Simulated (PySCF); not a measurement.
# C4H5FO2: a tour of settings, part 2 of 2

PySCF 2.14.0. Atoms count from 0. Earlier steps stand in the parts before.

## 4. Excited states and response: PBE0/pcSseg-1

Job settings and geometry (Å):

```
{"job": {"kind": "uv", "xc": "PBE0", "basis": "pcSseg-1", "nstates": 25, "ntriplets": 2, "tda": true}, "charge": 0, "multiplicity": 1}
O     -1.256315     1.985280     0.204980
C     -0.592492     1.003890     0.064735
C     -1.037593    -0.436829    -0.012898
C      0.278838    -1.211428    -0.096511
O      1.245869    -0.280088    -0.588259
C      0.944653     0.954296    -0.092003
F      1.484952     1.119253     1.179964
H     -1.647662    -0.700104     0.849248
H     -1.643369    -0.563323    -0.911792
H      0.259432    -2.042922    -0.799649
H      0.589083    -1.572330     0.890814
H      1.375802     1.743620    -0.714656
```

Method: TDA PBE0/pcSseg-1, vertical, gas phase, core orbitals frozen in the response.

Output:

```text
coarse grid: 10704 points
cycle   1  E = -404.9808431513  dE =  1.239e+00  |g| = 1.001e+00  |ddm| = 3.154e+00
cycle   2  E = -404.4776663045  dE =  5.032e-01  |g| = 1.940e+00  |ddm| = 2.155e+00
cycle   3  E = -405.1529455459  dE = -6.753e-01  |g| = 2.284e-01  |ddm| = 1.640e+00
cycle   4  E = -405.1614239907  dE = -8.478e-03  |g| = 9.747e-02  |ddm| = 2.125e-01
cycle   5  E = -405.1629470028  dE = -1.523e-03  |g| = 1.799e-02  |ddm| = 7.220e-02
cycle   6  E = -405.1630099338  dE = -6.293e-05  |g| = 6.544e-03  |ddm| = 1.590e-02
cycle   7  E = -405.1630171706  dE = -7.237e-06  |g| = 1.971e-03  |ddm| = 5.248e-03
final grid: 105712 points
cycle   8  E = -405.2327570441  dE = -1.139e-05  |g| = 1.617e-02  |ddm| = 2.846e-02
cycle   9  E = -405.2326408895  dE =  1.162e-04  |g| = 3.004e-02  |ddm| = 2.823e-02
cycle  10  E = -405.2328025092  dE = -1.616e-04  |g| = 2.887e-03  |ddm| = 2.008e-02
cycle  11  E = -405.2328039833  dE = -1.474e-06  |g| = 3.406e-04  |ddm| = 1.924e-03
cycle  12  E = -405.2328039985  dE = -1.521e-08  |g| = 1.847e-04  |ddm| = 3.715e-04
cycle  13  E = -405.2328040053  dE = -6.775e-09  |g| = 3.509e-05  |ddm| = 1.513e-04
cycle  14  E = -405.2328040055  dE = -1.571e-10  |g| = 1.445e-05  |ddm| = 2.568e-05
converged SCF energy = -405.2328040055

Static polarisability (au): isotropic 44.762, principal 36.447 45.030 52.809

Singlet excitations
state   eV       nm        f      main configurations
  1   4.1155    301.3   0.00037   H->L 0.98
  2   6.4018    193.7   0.02370   H-1->L 0.98
  3   7.6422    162.2   0.00399   H-3->L 0.59, H-2->L 0.25, H->L+1 0.09
  4   7.7323    160.3   0.01504   H->L+1 0.81, H-2->L 0.16
  5   7.8067    158.8   0.00093   H-2->L 0.52, H-3->L 0.34, H->L+1 0.08
  6   8.5122    145.7   0.01500   H-5->L 0.88
  7   8.5744    144.6   0.00629   H->L+2 0.92
  8   8.7674    141.4   0.01600   H-4->L 0.50, H->L+3 0.15, H-6->L 0.12
  9   8.8595    139.9   0.04867   H-1->L+1 0.66, H->L+3 0.20
 10   8.9083    139.2   0.03741   H->L+3 0.58, H-1->L+1 0.27
 11   9.0349    137.2   0.00538   H-6->L 0.40, H->L+4 0.26, H-7->L 0.21
 12   9.0811    136.5   0.00402   H->L+4 0.64, H-7->L 0.14, H-6->L 0.09
 13   9.3592    132.5   0.01334   H->L+5 0.79
 14   9.8178    126.3   0.08220   H-1->L+2 0.71
 15   9.8730    125.6   0.02590   H-1->L+2 0.19, H-7->L 0.17, H-6->L 0.15
 16   9.9355    124.8   0.02633   H-1->L+3 0.43, H-1->L+5 0.31
 17  10.1387    122.3   0.07302   H->L+6 0.47, H-8->L 0.28, H-1->L+3 0.09
 18  10.2183    121.3   0.03752   H-1->L+3 0.36, H-1->L+4 0.34, H-1->L+5 0.25
 19  10.3152    120.2   0.03259   H-1->L+4 0.54, H-1->L+5 0.32
 20  10.3567    119.7   0.13541   H-8->L 0.41, H->L+6 0.22, H-7->L 0.13
 21  10.4847    118.3   0.00264   H->L+7 0.73, H-2->L+1 0.17
 22  10.5187    117.9   0.05014   H-2->L+1 0.53, H->L+7 0.22, H-3->L+1 0.19
 23  10.7339    115.5   0.02093   H-9->L 0.35, H-3->L+1 0.27, H-2->L+1 0.15
 24  10.8379    114.4   0.01291   H-4->L+1 0.48, H->L+8 0.25, H-3->L+1 0.14
 25  10.8655    114.1   0.03866   H-3->L+1 0.25, H-9->L 0.25, H-4->L+1 0.24

Triplet excitations (Tamm-Dancoff, eV): 3.4773 5.7519
```

It took 19 s on 1 thread of Intel Xeon Platinum 8488C, shared host; peak memory 0.76 GiB.

The orbitals next to the gap, with their largest atomic shares:

```csv
orbital,eV,atoms
HOMO−3,-10.71,"O4 36 %, F6 16 %, O0 14 %"
HOMO−2,-10.56,"F6 31 %, O4 12 %, C2 11 %"
HOMO−1,-8.95,"O4 55 %, C3 10 %, H10 10 %"
HOMO,-7.65,"O0 51 %, C2 12 %, C5 12 %"
LUMO,-1.34,"C1 46 %, O0 30 %, C5 6 %"
LUMO+1,1.24,"H7 21 %, H8 19 %, H9 16 %"
LUMO+2,2.13,"H10 26 %, H8 18 %, H7 13 %"
```

With each of the 25 states as a Gaussian band of 0.4 eV half-width at 1/e, the curve within the window shown has maxima at 194 nm (ε 960), 160 nm (ε 820), 140 nm (ε 4,900), 121 nm (ε 14,000) L/(mol cm). Beyond the last state computed it falls off for lack of states. The curve at chosen wavelengths:

```json
{"nm": "111", "ε (L/mol/cm)": "1694"}
{"nm": "121", "ε (L/mol/cm)": "14446"}
{"nm": "130", "ε (L/mol/cm)": "4212"}
{"nm": "140", "ε (L/mol/cm)": "4942"}
{"nm": "150", "ε (L/mol/cm)": "1147"}
{"nm": "159", "ε (L/mol/cm)": "805"}
{"nm": "169", "ε (L/mol/cm)": "330"}
{"nm": "178", "ε (L/mol/cm)": "158"}
{"nm": "188", "ε (L/mol/cm)": "763"}
{"nm": "198", "ε (L/mol/cm)": "847"}
{"nm": "207", "ε (L/mol/cm)": "330"}
{"nm": "217", "ε (L/mol/cm)": "49"}
{"nm": "227", "ε (L/mol/cm)": "4"}
{"nm": "236", "ε (L/mol/cm)": "0"}
{"nm": "246", "ε (L/mol/cm)": "0"}
{"nm": "256", "ε (L/mol/cm)": "1"}
{"nm": "265", "ε (L/mol/cm)": "2"}
{"nm": "275", "ε (L/mol/cm)": "6"}
{"nm": "285", "ε (L/mol/cm)": "11"}
{"nm": "294", "ε (L/mol/cm)": "14"}
{"nm": "304", "ε (L/mol/cm)": "15"}
{"nm": "313", "ε (L/mol/cm)": "13"}
{"nm": "323", "ε (L/mol/cm)": "9"}
{"nm": "333", "ε (L/mol/cm)": "6"}
{"nm": "342", "ε (L/mol/cm)": "3"}
{"nm": "352", "ε (L/mol/cm)": "2"}
```

Leading natural transition orbitals of singlet state 20: the hole lies on H9 18 %; O0 18 %; F6 14 %; the particle on C1 41 %; O0 28 %; F6 6 %.

Leading natural transition orbitals of singlet state 1: the hole lies on O0 59 %; C2, C5 about 10 % each; C1 8 %; the particle on C1 45 %; O0 31 %.

Further results of this job:

```csv
property,computed
dipole moment (D),3.07
polarisability (Å³),6.63
HOMO–LUMO gap (eV),6.31
−ε(HOMO) (eV),7.65
```

The fields below are evaluated on a grid from the run's orbitals.

Frontier orbitals at PBE0/pcSseg-1, with the share of their density that lies nearest to each atom:

```csv
orbital,energy (eV),lies on
HOMO,-7.65,"O0 51 %; C1, C2, C5 about 10 % each; O4 7 %"
LUMO,-1.34,C1 43 %; O0 30 %
```

ELF in a plane through or near 5 of the atoms.

Ten even steps from '0' (0.00) to '9' (0.95):
```
0000000000000000000000000000
0000000000000000000000000000
0000000001221000000000000000
0000000236776300000000000000
0000002679998400000000000000
0000025896387300110000000000
0000025898586433555210000000
0000001346731685367310000000
0000000003621782535310000000
0000000017997566676200000000
0000000342234137665210000000
0000000243136453615652000000
0000000123357775357774100000
0000000000138853355552000000
0000000000037731000000000000
0000000000014310000000000000
0000000000000000000000000000
0000000000000000000000000000
0000000000000000000000000000
0000000000000000000000000000
```
The map spans 9.4 Å across and 9.1 Å up, centred on the molecule. Atoms in the plane (x, y in Å): O0 (-1.3, 2.0), C1 (-0.7, 1.0), C2 (0.8, 0.8), C3 (1.0, -0.8), C5 (-1.3, -0.5).

On the surface of density 0.002 e/bohr³ the electrostatic potential runs from -1.37 V near O0 to 1.32 V near C1.

## 5. Shielding tensors: PBE0/aug-pcSseg-1 in dimethylsulfoxide

The job, as its differences from that of step 4:

```diff
@@ -1,2 +1,2 @@
-{"job": {"kind": "uv", "xc": "PBE0", "basis": "pcSseg-1", "nstates": 25, "ntriplets": 2, "tda": true}, "charge": 0, "multiplicity": 1}
+{"job": {"kind": "nmr", "xc": "PBE0", "basis": "aug-pcSseg-1", "solvent": "dimethylsulfoxide", "pop": false}, "charge": 0, "multiplicity": 1}
 O     -1.256315     1.985280     0.204980
```

Level: GIAO PBE0/aug-pcSseg-1 NMR shielding, non-relativistic, IEF-PCM dimethylsulfoxide.

Output:

```text
coarse grid: 10704 points
cycle   1  E = -405.0337747757  dE =  1.209e+00  |g| = 9.638e-01  |ddm| = 5.091e+00
cycle   2  E = -404.6289612428  dE =  4.048e-01  |g| = 1.784e+00  |ddm| = 3.181e+00
cycle   3  E = -405.1930617622  dE = -5.641e-01  |g| = 1.832e-01  |ddm| = 2.266e+00
cycle   4  E = -405.1983826563  dE = -5.321e-03  |g| = 8.294e-02  |ddm| = 2.996e-01
cycle   5  E = -405.1994851798  dE = -1.103e-03  |g| = 1.455e-02  |ddm| = 9.109e-02
cycle   6  E = -405.1995260392  dE = -4.086e-05  |g| = 5.184e-03  |ddm| = 2.323e-02
cycle   7  E = -405.1995308595  dE = -4.820e-06  |g| = 1.435e-03  |ddm| = 6.429e-03
final grid: 105712 points
cycle   8  E = -405.2692758924  dE = -2.035e-05  |g| = 1.535e-02  |ddm| = 1.008e-01
cycle   9  E = -405.2691864024  dE =  8.949e-05  |g| = 2.719e-02  |ddm| = 4.862e-02
cycle  10  E = -405.2693172670  dE = -1.309e-04  |g| = 2.331e-03  |ddm| = 3.259e-02
cycle  11  E = -405.2693182287  dE = -9.616e-07  |g| = 3.297e-04  |ddm| = 2.548e-03
cycle  12  E = -405.2693182423  dE = -1.366e-08  |g| = 1.775e-04  |ddm| = 5.945e-04
cycle  13  E = -405.2693182488  dE = -6.415e-09  |g| = 3.450e-05  |ddm| = 2.549e-04
cycle  14  E = -405.2693182489  dE = -1.514e-10  |g| = 1.555e-05  |ddm| = 4.927e-05
converged SCF energy = -405.2693182489

GIAO shielding tensors (ppm)
atom      isotropic    diamagn.    paramagn.     s11        s22        s33       span
  0 O     -259.852     373.943    -633.795   -804.297   -353.774    378.516   1182.814
  1 C      -34.535     238.237    -272.773   -113.991    -50.845     61.231    175.221
  2 C      148.768     265.937    -117.169    130.983    142.258    173.062     42.079
  3 C      116.965     250.211    -133.246     73.789    105.225    171.881     98.093
  4 O      221.871     393.998    -172.127    159.469    239.753    266.391    106.922
  5 C       76.335     238.492    -162.157     43.163     90.989     94.853     51.690
  6 F      329.584     488.495    -158.911    219.431    372.629    396.692    177.261
  7 H       28.804      26.988       1.816     25.310     27.104     33.999      8.689
  8 H       28.766      26.868       1.898     24.329     27.343     34.626     10.297
  9 H       26.810      27.678      -0.868     22.837     25.913     31.679      8.841
 10 H       26.700      24.229       2.471     22.435     25.811     31.853      9.418
 11 H       25.856      19.929       5.927     21.890     25.858     29.820      7.930
```

Wall time 35 s (1 thread of Intel Xeon Platinum 8488C, shared host); peak memory 0.97 GiB.

This run: σ C1 -34.5, C5 76.3, C3 117.0, C2 148.8, H11 25.86, H10 26.70 ppm.

## 6. Ultraviolet spectrum: mPW1PW91/def2-SVPD

The job, as its differences from that of step 5:

```diff
@@ -1,2 +1,2 @@
-{"job": {"kind": "nmr", "xc": "PBE0", "basis": "aug-pcSseg-1", "solvent": "dimethylsulfoxide", "pop": false}, "charge": 0, "multiplicity": 1}
+{"job": {"kind": "uv", "xc": "mPW1PW91", "basis": "def2-SVPD", "nstates": 6, "ntriplets": 2, "tda": true}, "charge": 0, "multiplicity": 1}
 O     -1.256315     1.985280     0.204980
```

Method: TDA mPW1PW91/def2-SVPD, vertical, gas phase, core orbitals frozen in the response.

Output:

```text
coarse grid: 10704 points
cycle   1  E = -405.0833088618  dE =  1.182e+00  |g| = 9.703e-01  |ddm| = 4.704e+00
cycle   2  E = -404.5649282985  dE =  5.184e-01  |g| = 1.922e+00  |ddm| = 3.118e+00
cycle   3  E = -405.2546302666  dE = -6.897e-01  |g| = 2.144e-01  |ddm| = 2.291e+00
cycle   4  E = -405.2622428542  dE = -7.613e-03  |g| = 9.697e-02  |ddm| = 2.968e-01
cycle   5  E = -405.2638714400  dE = -1.629e-03  |g| = 1.713e-02  |ddm| = 1.027e-01
cycle   6  E = -405.2639304872  dE = -5.905e-05  |g| = 6.330e-03  |ddm| = 2.922e-02
cycle   7  E = -405.2639378307  dE = -7.344e-06  |g| = 1.905e-03  |ddm| = 8.595e-03
final grid: 105712 points
cycle   8  E = -405.3340522199  dE = -2.490e-05  |g| = 1.082e-02  |ddm| = 1.450e-01
cycle   9  E = -405.3339983687  dE =  5.385e-05  |g| = 2.007e-02  |ddm| = 2.886e-02
cycle  10  E = -405.3340737636  dE = -7.539e-05  |g| = 1.948e-03  |ddm| = 1.931e-02
cycle  11  E = -405.3340744692  dE = -7.056e-07  |g| = 2.748e-04  |ddm| = 2.082e-03
cycle  12  E = -405.3340744797  dE = -1.051e-08  |g| = 1.497e-04  |ddm| = 5.290e-04
cycle  13  E = -405.3340744844  dE = -4.728e-09  |g| = 3.064e-05  |ddm| = 2.143e-04
cycle  14  E = -405.3340744846  dE = -1.417e-10  |g| = 1.236e-05  |ddm| = 4.942e-05
converged SCF energy = -405.3340744846

Static polarisability (au): isotropic 51.709, principal 43.034 52.446 59.647

Singlet excitations
state   eV       nm        f      main configurations
  1   4.0910    303.1   0.00044   H->L 0.98
  2   6.3589    195.0   0.02464   H-1->L 0.98
  3   7.2085    172.0   0.01382   H->L+1 0.96
  4   7.6382    162.3   0.00189   H-3->L 0.86
  5   7.7305    160.4   0.00133   H-2->L 0.88
  6   7.9835    155.3   0.00998   H->L+2 0.93

Triplet excitations (Tamm-Dancoff, eV): 3.4659 5.6995
```

Run time: 19 s. Hardware: 1 thread of Intel Xeon Platinum 8488C, shared host; peak memory 0.87 GiB.

Key values: HOMO -7.82 eV, LUMO -1.54 eV; lowest singlet 4.09 eV.

## 7. Side by side: NMR shifts

Isotropic shieldings (ppm) of some atoms, chosen among heavy atoms and hydrogens apart, with basis size and wall time:

```csv
run,C1,C2,H7,H8,O0,O4,F6,functions,time
PBE0/pcSseg-1 in cyclohexane,-27.2,151.0,29.14,29.16,-303.4,233.7,333.9,144,14 s
PBE0/aug-pcSseg-1 in dimethylsulfoxide,-34.5,148.8,28.80,28.77,-259.9,221.9,329.6,227,35 s
```

## 8. Comparing the runs: electronic excitations

Excitations and ground-state properties, with basis size and wall time:

```csv
run,lowest singlet (eV),brightest (eV),f,gap (eV),α (Å³),μ (D),functions,time
PBE0/pcSseg-1,4.12,10.36,0.135,6.31,6.63,3.07,144,19 s
mPW1PW91/def2-SVPD,4.09,6.36,0.025,6.28,7.66,3.18,189,19 s
```

## 9. Summary of results

This closing draws on all 2 parts.

```
                                             quantity                                            value
          largest coupling of the table (PBE0/STO-3G)                         ¹J(C,F) C5–F6, -228.9 Hz
  ¹³C shifts against TMS (PBE0/pcSseg-1, cyclohexane)                     214.5, 109.5, 69.2, 36.3 ppm
   ¹H shifts against TMS (PBE0/pcSseg-1, cyclohexane)                 5.57, 4.72, 4.71, 2.56, 2.54 ppm
  ¹⁷O shifts against H2O (PBE0/pcSseg-1, cyclohexane)                                 643.1, 105.9 ppm
¹⁹F shifts against CFCl3 (PBE0/pcSseg-1, cyclohexane)                                       -161.5 ppm
                       lowest singlet (PBE0/pcSseg-1)                      4.12 eV (301 nm), f = 0.000
             brightest single state of those computed                    state 20, 10.36 eV, f = 0.135
                                       lowest triplet                                          3.48 eV
                surface potential, least and greatest                               -1.37 V and 1.32 V
                         range of the shielding of O0                             -303.4 to -259.9 ppm
                          range of the lowest singlet                                  4.09 to 4.12 eV
                        property runs in this session  5, of which 0 failed and 1 gave unsound results
```

Single values in the summary come from the first run of each kind that ended normally (PBE0/STO-3G; PBE0/pcSseg-1; PBE0/pcSseg-1), which need not be the best level. A minimal basis gives no usable values, so read them as a test of settings alone. In the run at PBE0/STO-3G, the largest coupling of the table is C5–F6, -228.9 Hz, of which the Fermi-contact term gives -219.8 Hz. Couplings across rotatable bonds belong to this one conformer; where others are populated, the observed values are averages. The most deshielded hydrogen is H11 (hydrogen on an sp3 CH bonded to F and O, α to a carbonyl), at 5.57 ppm: its carbon carries F and O, an electronegative neighbour. At PBE0/pcSseg-1: The widest tensor belongs to O0: span 1282 ppm, with a paramagnetic part of -701 ppm. The first singlet state (HOMO→LUMO 0.98) lies at 4.12 eV and is dark; of the 25 states computed, the strongest absorption comes from state 20 at 10.36 eV. The lowest triplet lies 0.64 eV below the lowest singlet. States above −ε(HOMO) lie where TDDFT describes them poorly and they hang on the basis; the brightest is among them. The basis of PBE0/pcSseg-1 has no diffuse functions, so Rydberg states are missing and the high states are unreliable. In ppm, O0 moves most: its shielding spreads over 43.6 ppm, from -303.4 (PBE0/pcSseg-1 in cyclohexane) to -259.9 (PBE0/aug-pcSseg-1 in dimethylsulfoxide). The lowest singlet runs from 4.09 eV (mPW1PW91/def2-SVPD) to 4.12 eV (PBE0/pcSseg-1), while the orbital gap spans 6.28 to 6.31 eV. The lowest state need not be the same one in every run. The runs solved for a few states only, so the brightest column depends on that window. Couplings from bases without tight functions are rough.
